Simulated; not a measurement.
# CuRu: one candidate of a structure search, part 2 of 3

Aim: relax a trial structure of CuRu and see where it ends.

DFT PBE, scalar-relativistic, plane waves, PAW. The steps go on from the part before.

**3. Coarse relaxation**

File input.yaml:

```yaml
crystal:
  lattice:
    - [3.22267832, 0.0, 0.0]
    - [-1.61133916, 2.79092129, 0.0]
    - [0.0, 0.0, 4.70660013]
  atoms:
    - { symbol: Cu, position: [0.0, 0.0, 0.0] }
    - { symbol: Cu, position: [0.0, 0.0, 0.5] }
    - { symbol: Ru, position: [0.33333333, 0.66666667, 0.25] }
    - { symbol: Ru, position: [0.66666667, 0.33333333, 0.75] }
basis:
  ecutwfc: 420
kpoints:
  mp_grid: { grid: [6, 6, 4] }
hamiltonian:
  xc: pbe
scf:
  occupations: { method: gaussian, width: 0.1 }
  lower_state_search: "off"
output:
  forces: true
  stress: true
  eigenvalues: true
relax:
  adjacent_minimum: "off"
  f_tol: 0.04
  max_steps: 70
  cell: { stress_tol: 0.4 }
```

Launch:

```sh
dft run input.yaml --threads 1 --pin off --max-ram 2560MiB --backend cpu --events-out ev --progress --plain --runs-dir out
```

Log:

```text
Warning: RAYON_NUM_THREADS=1 ignored (pool sized by the plan → 1); use --threads N
Engine: dft, x86_64-unknown-linux-gnu
Pseudopotentials: kind: paw
Pseudopotential: Cu, paw, valence charge 19, recommended cutoff 420 eV (normal), Cu.paw
Pseudopotential: Ru, paw, valence charge 16, recommended cutoff 420 eV (normal), Ru.paw
Functional definition: PBE
  parameter kappa = 0.804
  parameter beta = 0.06672455060314922
  exchange = pbe_x(kappa = kappa, mu = beta*pi^2/3)
  correlation = pbe_c(beta = beta)
Crystal: 4 atoms, lattice volume = 42.332 Å³
Basis set: ecut = 420 eV, 843 PW (Γ), exchange–correlation on 48×48×64 points (8 copies of the dense FFT grid, shifted against one another)
Bands: 42, of which v1, the nominal top of the filled ones, is band 35 counted from 1 (34 counted from 0)
Symmetry: 24 space group operations
Space group: P63/mmc (ITA 194), of the structure as read, at distance tolerance 3.5e-5 Å
k-points: 21 of 144
Non-local potential: Cu, projectors of the file, l = 0: 3, l = 1: 2, l = 2: 3, l = 3: 1
Non-local potential: Ru, projectors of the file, l = 0: 3, l = 1: 2, l = 2: 2, l = 3: 1
PAW form: soft (Blöchl's): semilocal exchange-correlation on the pseudo side does not see the compensation charge
PAW one-centre angular grid: Cu, 590 points (default); XC on 64 Gauss nodes
PAW one-centre angular grid: Ru, 590 points (default); XC on 64 Gauss nodes
Initial density: superposition of atomic densities (neutral atoms: chi_scale 0, normalization atom), corrected by the library's trained network
Initial wavefunctions: pseudopotential atomic-orbital guess
Functional: x = pbe(κ = 0.804, μ = 0.2195149727645171), c = pbe(β = 0.06672455060314922)
SCF iter   1: F=—  HF=-24998.568416 eV  |F-HF|=—  |Δ(HF+E_count)|=         —  Δρ=2.34e-2  dr2=1.06e-1  ethr=1.77e-3  ⟨swp⟩=5.5  Hψ=3011  notcnv=0  defer=1
preconditioner: auto → Resta (q_TF=auto, 2.967 Å⁻¹)  ε∞=16.6  [insulator: Δε(μ)=0.110 eV  Ē_g=8.897 eV  σ=0.100 eV  W_gap=0.56  n_scr=22 (ndim 8)  ℏωp=35.2 eV  f_vac=0.000  D(μ)=4.72/eV (n_scr^D=54)  ε∞_Penn≈16.6]
SCF iter   2: F=—  HF=-24998.538375 eV  |F-HF|=—  |Δ(HF+E_count)|=   3.00e-2  Δρ=8.37e-3  dr2=1.62e-2  ethr=1.51e-4  ⟨swp⟩=1.4  Hψ=1130  notcnv=0  defer=3
preconditioner: auto → Kerker (q_TF=auto, 2.967 Å⁻¹)  [metal: Δε(μ)=0.075 eV  Ē_g=8.914 eV  σ=0.100 eV  W_gap=0.40  n_scr=22 (ndim 8)  ℏωp=35.2 eV  f_vac=0.000  D(μ)=6.23/eV (n_scr^D=96)]
SCF iter   3: F=—  HF=-24998.532364 eV  |F-HF|=—  |Δ(HF+E_count)|=   6.01e-3  Δρ=2.50e-3  dr2=1.78e-3  ethr=2.31e-5  ⟨swp⟩=2.2  Hψ=1398  notcnv=0  defer=3
SCF iter   4: F=—  HF=-24998.532144 eV  |F-HF|=—  |Δ(HF+E_count)|=   2.19e-4  Δρ=1.35e-3  dr2=3.42e-4  ethr=2.54e-6  ⟨swp⟩=2.6  Hψ=1495  notcnv=0  defer=3
SCF iter   5: F=—  HF=-24998.532115 eV  |F-HF|=—  |Δ(HF+E_count)|=   2.91e-5  Δρ=2.95e-4  dr2=3.11e-5  ethr=4.88e-7  ⟨swp⟩=2.0  Hψ=1226  notcnv=0  defer=3
SCF iter   6: F=—  HF=-24998.532133 eV  |F-HF|=—  |Δ(HF+E_count)|=   1.75e-5  Δρ=8.73e-5  dr2=1.49e-6  ethr=4.45e-8  ⟨swp⟩=2.1  Hψ=1269  notcnv=0  defer=3
SCF iter   7: F=—  HF=-24998.532133 eV  |F-HF|=—  |Δ(HF+E_count)|=   1.73e-7  Δρ=4.42e-5  dr2=5.42e-7  ethr=2.12e-9  ⟨swp⟩=2.0  Hψ=1438  notcnv=0  defer=3
SCF iter   8: F=-24998.532132 eV  HF=-24998.532132 eV  |F-HF|=8.10e-8  |Δ(HF+E_count)|=   1.05e-7  Δρ=1.26e-5  dr2=4.69e-8  ethr=1.43e-10  ⟨swp⟩=7.5  Hψ=4005  notcnv=0
SCF 1 converged in 8 iterations: F = -24998.532132 eV  dr2 = 4.69e-8
relax step   1: F+E_penalty+E_count = -24998.53213239 eV  Δ(F+E_penalty+E_count) = +0.000e0 eV  max|allowed force component| = 7.401e-17 eV/Å  Δτ_max = 0.0000 Å  P = +123.437 GPa  Ω = 42.332 Å³  (8 SCF iters, dr2 threshold 1.00e-7 eV, accepted)
Crystal: 4 atoms, lattice volume = 48.654 Å³
Basis set: ecut = 420 eV, 929 PW (Γ), exchange–correlation on 48×48×64 points (8 copies of the dense FFT grid, shifted against one another)
Initial density: handed on by an earlier stage of this run
Initial wavefunctions: those handed on with the density
iter 1 solved again at ethr=1.16e-3 eV; its pass at ethr=3.10e-3 eV (dr2=8.13e-1 eV) is discarded
SCF iter   1: F=—  HF=-25001.924670 eV  |F-HF|=—  |Δ(HF+E_count)|=         —  Δρ=4.59e-2  dr2=8.15e-1  ethr=1.16e-3  ⟨swp⟩=1.0  Hψ=4506  notcnv=0
preconditioner: auto → Kerker (q_TF=auto, 2.899 Å⁻¹)  [metal: Δε(μ)=0.013 eV  Ē_g=7.887 eV  σ=0.100 eV  W_gap=0.07  n_scr=22 (ndim 8)  ℏωp=32.8 eV  f_vac=0.000  D(μ)=10.87/eV (n_scr^D=218)]
SCF iter   2: F=—  HF=-25001.831989 eV  |F-HF|=—  |Δ(HF+E_count)|=   9.27e-2  Δρ=8.87e-3  dr2=4.12e-2  ethr=1.16e-3  ⟨swp⟩=2.0  Hψ=1123  notcnv=0
SCF iter   3: F=—  HF=-25001.820442 eV  |F-HF|=—  |Δ(HF+E_count)|=   1.15e-2  Δρ=5.38e-3  dr2=1.60e-2  ethr=5.89e-5  ⟨swp⟩=2.0  Hψ=1498  notcnv=0  defer=2
SCF iter   4: F=—  HF=-25001.821034 eV  |F-HF|=—  |Δ(HF+E_count)|=   5.92e-4  Δρ=2.23e-3  dr2=1.01e-3  ethr=2.29e-5  ⟨swp⟩=2.0  Hψ=1168  notcnv=0  defer=2
SCF iter   5: F=—  HF=-25001.822026 eV  |F-HF|=—  |Δ(HF+E_count)|=   9.92e-4  Δρ=6.99e-4  dr2=1.17e-4  ethr=1.44e-6  ⟨swp⟩=2.0  Hψ=1587  notcnv=0  defer=2
SCF iter   6: F=—  HF=-25001.821894 eV  |F-HF|=—  |Δ(HF+E_count)|=   1.32e-4  Δρ=1.62e-4  dr2=1.38e-5  ethr=1.67e-7  ⟨swp⟩=2.2  Hψ=1297  notcnv=0  defer=2
SCF iter   7: F=—  HF=-25001.821894 eV  |F-HF|=—  |Δ(HF+E_count)|=   2.00e-7  Δρ=6.97e-5  dr2=2.09e-6  ethr=1.97e-8  ⟨swp⟩=2.7  Hψ=1423  notcnv=0  defer=2
SCF iter   8: F=-25001.821893 eV  HF=-25001.821894 eV  |F-HF|=1.98e-7  |Δ(HF+E_count)|=   3.16e-7  Δρ=3.65e-5  dr2=3.19e-7  ethr=5.71e-10  ⟨swp⟩=7.8  Hψ=3757  notcnv=0
SCF 2 converged in 8 iterations: F = -25001.821893 eV  dr2 = 3.19e-7
relax step   2: F+E_penalty+E_count = -25001.82189341 eV  Δ(F+E_penalty+E_count) = -3.290e0 eV  max|allowed force component| = 2.035e-16 eV/Å  Δτ_max = 0.0000 Å  P = +51.491 GPa  Ω = 48.654 Å³  energy of the carried Pulay correction = -5.694e-3 eV  (8 SCF iters, dr2 threshold 4.00e-7 eV, accepted)
Crystal: 4 atoms, lattice volume = 54.468 Å³
Basis set: ecut = 420 eV, 1043 PW (Γ), exchange–correlation on 48×48×64 points (8 copies of the dense FFT grid, shifted against one another)
iter 1 solved again at ethr=8.46e-4 eV; its pass at ethr=3.10e-3 eV (dr2=5.93e-1 eV) is discarded
SCF iter   1: F=—  HF=-25003.049981 eV  |F-HF|=—  |Δ(HF+E_count)|=         —  Δρ=3.89e-2  dr2=5.96e-1  ethr=8.46e-4  ⟨swp⟩=1.0  Hψ=4587  notcnv=0
preconditioner: auto → Kerker (q_TF=auto, 2.845 Å⁻¹)  [metal: Δε(μ)=0.015 eV  Ē_g=6.985 eV  σ=0.100 eV  W_gap=0.08  n_scr=22 (ndim 8)  ℏωp=31.0 eV  f_vac=0.000  D(μ)=12.28/eV (n_scr^D=238)]
SCF iter   2: F=—  HF=-25002.980116 eV  |F-HF|=—  |Δ(HF+E_count)|=   6.99e-2  Δρ=7.10e-3  dr2=2.51e-2  ethr=8.46e-4  ⟨swp⟩=2.4  Hψ=1291  notcnv=0
SCF iter   3: F=—  HF=-25002.970158 eV  |F-HF|=—  |Δ(HF+E_count)|=   9.96e-3  Δρ=4.76e-3  dr2=1.27e-2  ethr=3.59e-5  ⟨swp⟩=2.0  Hψ=1413  notcnv=0  defer=2
SCF iter   4: F=—  HF=-25002.968875 eV  |F-HF|=—  |Δ(HF+E_count)|=   1.28e-3  Δρ=1.54e-3  dr2=6.89e-4  ethr=1.82e-5  ⟨swp⟩=2.0  Hψ=1146  notcnv=0  defer=2
SCF iter   5: F=—  HF=-25002.969336 eV  |F-HF|=—  |Δ(HF+E_count)|=   4.61e-4  Δρ=6.99e-4  dr2=1.19e-4  ethr=9.84e-7  ⟨swp⟩=2.0  Hψ=1543  notcnv=0  defer=2
SCF iter   6: F=—  HF=-25002.969105 eV  |F-HF|=—  |Δ(HF+E_count)|=   2.30e-4  Δρ=1.48e-4  dr2=1.23e-5  ethr=1.70e-7  ⟨swp⟩=1.9  Hψ=1257  notcnv=0  defer=2
SCF iter   7: F=—  HF=-25002.969106 eV  |F-HF|=—  |Δ(HF+E_count)|=   6.22e-7  Δρ=7.48e-5  dr2=1.78e-6  ethr=1.76e-8  ⟨swp⟩=2.8  Hψ=1629  notcnv=0  defer=2
SCF iter   8: F=-25002.969106 eV  HF=-25002.969106 eV  |F-HF|=1.33e-7  |Δ(HF+E_count)|=   2.06e-7  Δρ=2.49e-5  dr2=1.99e-7  ethr=5.71e-10  ⟨swp⟩=7.5  Hψ=3751  notcnv=0
SCF 3 converged in 8 iterations: F = -25002.969106 eV  dr2 = 1.99e-7
relax step   3: F+E_penalty+E_count = -25002.96910578 eV  Δ(F+E_penalty+E_count) = -1.147e0 eV  max|allowed force component| = 7.401e-17 eV/Å  Δτ_max = 0.0000 Å  P = +15.030 GPa  Ω = 54.468 Å³  energy of the carried Pulay correction = -1.028e-2 eV  (8 SCF iters, dr2 threshold 4.00e-7 eV, accepted)
[... from here on, the SCF cycles and remarks between the steps are left out ...]
relax step   4: F+E_penalty+E_count = -25003.12346498 eV  Δ(F+E_penalty+E_count) = -1.544e-1 eV  max|allowed force component| = 7.401e-17 eV/Å  Δτ_max = 0.0000 Å  P = +2.535 GPa  Ω = 57.310 Å³  energy of the carried Pulay correction = -1.233e-2 eV  (7 SCF iters, dr2 threshold 4.00e-7 eV, accepted)
relax step   5: F+E_penalty+E_count = -25003.13197541 eV  Δ(F+E_penalty+E_count) = -8.510e-3 eV  max|allowed force component| = 1.642e-16 eV/Å  Δτ_max = 0.0000 Å  P = -0.195 GPa  Ω = 57.987 Å³  energy of the carried Pulay correction = -1.281e-2 eV  (6 SCF iters, dr2 threshold 4.00e-7 eV, accepted)
relax step   6: F+E_penalty+E_count = -25003.13775449 eV  Δ(F+E_penalty+E_count) = -5.779e-3 eV  max|allowed force component| = 8.095e-17 eV/Å  Δτ_max = 0.0000 Å  P = -1.287 GPa  Ω = 58.212 Å³  energy of the carried Pulay correction = -1.296e-2 eV  (6 SCF iters, dr2 threshold 4.00e-7 eV, accepted)
relax step   7: F+E_penalty+E_count = -25003.15396022 eV  Δ(F+E_penalty+E_count) = -1.621e-2 eV  max|allowed force component| = 2.822e-16 eV/Å  Δτ_max = 0.0000 Å  P = -4.178 GPa  Ω = 58.375 Å³  energy of the carried Pulay correction = -1.309e-2 eV  (7 SCF iters, dr2 threshold 4.00e-7 eV, accepted)
relax step   8: F+E_penalty+E_count = -25003.16831543 eV  Δ(F+E_penalty+E_count) = -1.436e-2 eV  max|allowed force component| = 6.245e-17 eV/Å  Δτ_max = 0.0000 Å  P = +0.367 GPa  Ω = 57.208 Å³  energy of the carried Pulay correction = -1.228e-2 eV  (7 SCF iters, dr2 threshold 4.00e-7 eV, accepted)
relax step   9: F+E_penalty+E_count = -25003.16840666 eV  Δ(F+E_penalty+E_count) = -9.122e-5 eV  max|allowed force component| = 7.401e-17 eV/Å  Δτ_max = 0.0000 Å  P = +0.005 GPa  Ω = 57.320 Å³  energy of the carried Pulay correction = -1.235e-2 eV  (6 SCF iters, dr2 threshold 4.00e-7 eV, accepted)
relax step  10: F+E_penalty+E_count = -25003.32042470 eV  Δ(F+E_penalty+E_count) = -1.520e-1 eV  max|allowed force component| = 7.633e-17 eV/Å  Δτ_max = 0.0000 Å  P = +4.971 GPa  Ω = 57.320 Å³  stress off target by 6.73e0 GPa  SCF on the basis re-selected at this cell (its energy is not comparable with the rows above)  (9 SCF iters)
relax step  11: F+E_penalty+E_count = -25003.38132870 eV  Δ(F+E_penalty+E_count) = -6.090e-2 eV  max|allowed force component| = 6.939e-17 eV/Å  Δτ_max = 0.0000 Å  P = +2.458 GPa  Ω = 58.020 Å³  energy of the carried Pulay correction = -4.300e-4 eV  (7 SCF iters, dr2 threshold 4.00e-7 eV, accepted)
relax step  12: F+E_penalty+E_count = -25003.40013000 eV  Δ(F+E_penalty+E_count) = -1.880e-2 eV  max|allowed force component| = 1.434e-16 eV/Å  Δτ_max = 0.0000 Å  P = +0.944 GPa  Ω = 58.430 Å³  energy of the carried Pulay correction = -7.172e-4 eV  (7 SCF iters, dr2 threshold 4.00e-7 eV, accepted)
relax step  13: F+E_penalty+E_count = -25003.41080463 eV  Δ(F+E_penalty+E_count) = -1.067e-2 eV  max|allowed force component| = 7.401e-17 eV/Å  Δτ_max = 0.0000 Å  P = -0.250 GPa  Ω = 58.873 Å³  energy of the carried Pulay correction = -1.035e-3 eV  (6 SCF iters, dr2 threshold 4.00e-7 eV, accepted)
relax step  14: F+E_penalty+E_count = -25003.41249122 eV  Δ(F+E_penalty+E_count) = -1.687e-3 eV  max|allowed force component| = 1.480e-16 eV/Å  Δτ_max = 0.0000 Å  P = -0.048 GPa  Ω = 58.786 Å³  energy of the carried Pulay correction = -9.706e-4 eV  (6 SCF iters, dr2 threshold 4.00e-7 eV, accepted)
Basis set: ecut = 420 eV, 1143 PW (Γ), exchange–correlation on 54×54×64 points (8 copies of the dense FFT grid, shifted against one another)
iter 1 solved again at ethr=7.01e-8 eV; its pass at ethr=3.10e-3 eV (dr2=4.90e-5 eV) is discarded
SCF iter   1: F=—  HF=-25003.411300 eV  |F-HF|=—  |Δ(HF+E_count)|=         —  Δρ=9.38e-4  dr2=1.34e-5  ethr=7.01e-8  ⟨swp⟩=3.2  Hψ=5357  notcnv=0
preconditioner: auto → Kerker (q_TF=auto, 2.809 Å⁻¹)  [metal: Δε(μ)=0.012 eV  Ē_g=6.270 eV  σ=0.100 eV  W_gap=0.07  n_scr=22 (ndim 8)  ℏωp=29.9 eV  f_vac=0.000  D(μ)=7.96/eV (n_scr^D=108)]
SCF iter   2: F=—  HF=-25003.412651 eV  |F-HF|=—  |Δ(HF+E_count)|=   1.35e-3  Δρ=4.82e-4  dr2=5.01e-6  ethr=1.91e-8  ⟨swp⟩=2.0  Hψ=1026  notcnv=0
SCF iter   3: F=—  HF=-25003.413120 eV  |F-HF|=—  |Δ(HF+E_count)|=   4.69e-4  Δρ=5.93e-5  dr2=5.60e-7  ethr=7.16e-9  ⟨swp⟩=2.1  Hψ=1126  notcnv=0
SCF iter   4: F=—  HF=-25003.413123 eV  |F-HF|=—  |Δ(HF+E_count)|=   3.18e-6  Δρ=4.40e-6  dr2=7.70e-9  ethr=7.99e-10  ⟨swp⟩=2.0  Hψ=1247  notcnv=0
SCF iter   5: F=—  HF=-25003.413123 eV  |F-HF|=—  |Δ(HF+E_count)|=   5.68e-9  Δρ=4.32e-6  dr2=3.07e-9  ethr=1.10e-11  ⟨swp⟩=2.0  Hψ=1607  notcnv=0
SCF iter   6: F=-25003.413123 eV  HF=-25003.413123 eV  |F-HF|=1.99e-9  |Δ(HF+E_count)|=   1.86e-8  Δρ=2.04e-6  dr2=1.23e-9  ethr=3.66e-12  ⟨swp⟩=4.0  Hψ=3008  notcnv=0
SCF 15 converged in 6 iterations: F = -25003.413123 eV  dr2 = 1.23e-9
relax step  15: F+E_penalty+E_count = -25003.41312291 eV  Δ(F+E_penalty+E_count) = -6.317e-4 eV  max|allowed force component| = 1.434e-16 eV/Å  Δτ_max = 0.0000 Å  P = -0.079 GPa  Ω = 58.786 Å³  stress off target by 1.00e-1 GPa  SCF on the basis re-selected at this cell (its energy is not comparable with the rows above)  (6 SCF iters)
basis re-selected at this cell: Δ(F+E_penalty+E_count) = -6.317e-4 eV, ΔP = -0.031 GPa vs the last step (what re-selecting the basis moved, of the pressure what is left beyond the Pulay correction that the steps carried, after the strain that the cell walked since its last selection, with what the two solves' SCF thresholds leave and, on support functions, any second-order correction that the steps lacked; it is no measure of the basis error at this ecutwfc). The dense FFT grid was sized anew with the basis: this SCF ran on 27×27×32 points, the steps before it on 25×25×36, so part of this shift can come from that change (see relax.cell in the input reference). This SCF's stress stands 1.00e-1 GPa from its target on what of the cell is left free (relax.cell.stress_tol is 4.00e-1 GPa) and its largest allowed force component is 1.43e-16 eV/Å (relax.f_tol is 4.00e-2 eV/Å): within both
SCF converged after 6 iterations
Free energy (F): -25003.413123 eV
Harris-Foulkes:  -25003.413123 eV  (|F-HF|=1.99e-9)
Internal energy: -25003.373307 eV  (E = F + TS)
E sigma→0 (E₀):  -25003.393215 eV
Entropy (-TS):   -0.039816 eV (-9.954 meV/atom)
Fermi energy:    16.627223 eV
--- Per-component energies (eV) ---
  E_band       = -1029.795408
  E_kinetic    = 1624.328425
  E_local      = -12386.859775  (includes V_loc(G=0)·N_el)
  E_nonlocal   = 1458.729011
  E_hartree    = 5153.501217
  E_xc         = -557.583141
  E_vxc        = -705.936009  (∫ρ·V_xc dr)
  E_paw        = -10236.912277  (= ΣΔE_a)
  E_vpaw       = -1327.056177  (= ΣTr[D̂ρ^β])
  E_aug_tail   = 0.000281  (compensation charges beyond the density's cutoff)
  E_ewald      = -10058.577048
  E_smearing   = -0.039816  (= −TS)
  E_closure    = -0.000000  (closes the sum)
  Σ components = -25003.413123   (vs F -25003.413123, Δ=0.00e0)
--- Forces (eV/Å), atoms counted from 1 ---
  atom   1  Cu    -0.00000000    -0.00000000     0.00000000
  atom   2  Cu    -0.00000000    -0.00000000     0.00000000
  atom   3  Ru    -0.00000000    -0.00000000     0.00000000
  atom   4  Ru    -0.00000000     0.00000000     0.00000000
  max |Σ_I F_I| component: 5.55e-17 eV/Å
--- Stress (GPa, compression-positive) ---
       -0.068349      -0.000000       0.000000
       -0.000000      -0.068349       0.000000
       -0.000000       0.000000      -0.100215
  P = ⅓ Tr σ = -0.0790 GPa (-0.790 kbar)
--- Band table (eV; the first three rows and the last of 21) ---
  k-point 0: bands = ["-96.2675", "-96.2463", "-55.5901", "-55.5746", "-53.7103", "-53.6268", "-53.6268", "-53.6078", "-53.6078", "-53.5199", "-25.6293", "-25.6293", "-25.5913", "-25.5780", "-25.5780", "-25.4586", "9.0079", "12.0310", "12.0310", "12.1186", "12.5173", "12.5173", "12.9852", "13.3333", "13.3333", "13.8171", "14.2216", "14.2216", "14.4626", "14.4626", "16.2559", "16.2559", "16.5324", "16.5862", "16.5862", "16.6201", "16.6201", "18.7465", "20.2476", "25.7925", "25.7925", "26.2059"]
  k-point 1: bands = ["-96.2644", "-96.2494", "-55.5878", "-55.5768", "-53.6826", "-53.6241", "-53.6241", "-53.6106", "-53.6106", "-53.5480", "-25.6218", "-25.6218", "-25.5855", "-25.5855", "-25.5724", "-25.4786", "9.5270", "12.2026", "12.2026", "12.3979", "12.4727", "12.5900", "12.5900", "13.1799", "13.1799", "13.4690", "13.4690", "13.6260", "15.0537", "15.0537", "15.7616", "15.7616", "16.3911", "16.7293", "16.8415", "16.8415", "17.1696", "17.1696", "23.5610", "25.7300", "25.7300", "25.9516"]
  k-point 2: bands = ["-96.2569", "-96.2569", "-55.5823", "-55.5823", "-53.6173", "-53.6173", "-53.6173", "-53.6173", "-53.6154", "-53.6154", "-25.6036", "-25.6036", "-25.6036", "-25.6036", "-25.5260", "-25.5260", "10.9278", "10.9278", "12.6505", "12.6505", "12.6505", "12.6505", "12.9062", "12.9062", "12.9062", "12.9062", "13.0645", "13.0645", "15.4072", "15.4072", "15.4072", "15.4072", "16.1311", "16.1311", "17.2939", "17.2939", "17.2939", "17.2939", "25.7335", "25.7335", "25.7335", "25.7335"]
  k-point 20: bands = ["-96.2569", "-96.2569", "-55.5825", "-55.5825", "-53.6176", "-53.6176", "-53.6167", "-53.6167", "-53.6151", "-53.6151", "-25.6365", "-25.6365", "-25.6143", "-25.6143", "-25.4998", "-25.4998", "12.5611", "12.5611", "12.8334", "12.8334", "12.9265", "12.9265", "13.1393", "13.1393", "13.2962", "13.2962", "13.5624", "13.5624", "13.8879", "13.8879", "15.7364", "15.7364", "16.1033", "16.1033", "16.4307", "16.4307", "18.4359", "18.4359", "19.6309", "19.6309", "20.6600", "20.6600"]
--- Relaxed structure (13 steps of the walk, 13 accepted, 2 SCFs on fresh bases) ---
  F+E_penalty+E_count = -25003.41312291 eV   max|allowed force component| = 1.434e-16 eV/Å   (the final SCF, on the basis selected at the relaxed cell)
  cell:  # Å, volume = 58.7858 Å³
    - [3.8536874065506783, 3.858562997522899e-34, 0.0]
    - [-1.9268437032753392, 3.3373911923170576, 0.0]
    - [0.0, 0.0, 4.570764969253364]
  atoms:
    - { symbol: Cu, position: [-3.5210503575569997e-34, -6.799611603629808e-35, -4.867214820908258e-35] }
    - { symbol: Cu, position: [-5.314376196780466e-34, -1.5524319720081126e-34, 0.49999999999999994] }
    - { symbol: Ru, position: [0.33333333333333337, 0.6666666666666667, 0.24999999999999997] }
    - { symbol: Ru, position: [0.6666666666666666, 0.33333333333333337, 0.75] }
```

Run time: 22 s. Hardware: 1 thread of Intel Xeon 6975P-C (Granite Rapids), shared host; peak memory 0.4 GiB.

Step by step:

```
step  E - E(step 1) (eV/cell)  largest force component (eV/Å)  pressure (GPa)  volume (Å³)
   1                   0.0000                          0.0000          123.44        42.33
   2                  -3.2898                          0.0000           51.49        48.65
   3                  -4.4370                          0.0000           15.03        54.47
   4                  -4.5913                          0.0000            2.53        57.31
   5                  -4.5998                          0.0000           -0.19        57.99
   6                  -4.6056                          0.0000           -1.29        58.21
   7                  -4.6218                          0.0000           -4.18        58.37
   8                  -4.6362                          0.0000            0.37        57.21
   9                  -4.6363                          0.0000            0.01        57.32
  10                  -4.7883                          0.0000            4.97        57.32
  11                  -4.8492                          0.0000            2.46        58.02
  12                  -4.8680                          0.0000            0.94        58.43
  13                  -4.8787                          0.0000           -0.25        58.87
  14                  -4.8804                          0.0000           -0.05        58.79
  15                  -4.8810                          0.0000           -0.08        58.79
```

Step 1 is the start. Steps 10, 15 each repeat the geometry before them on a plane-wave basis chosen anew, so the energy can jump there without any move.

|  | before | after | change |
| --- | --- | --- | --- |
| a (Å) | 3.223 | 3.854 | +19.6 % |
| b (Å) | 3.223 | 3.854 | +19.6 % |
| c (Å) | 4.707 | 4.571 | -2.9 % |
| volume (Å³/atom) | 10.58 | 14.70 | +38.9 % |
| shortest distance (Å) | 2.201 | 2.285 | +3.8 % |
| space group (0.01 Å) | P6_3/mmc | P6_3/mmc | same |

Forces and stress were held to the start's 24 operations: a distortion of lower symmetry was not tested.

[end of part 2 of 3]
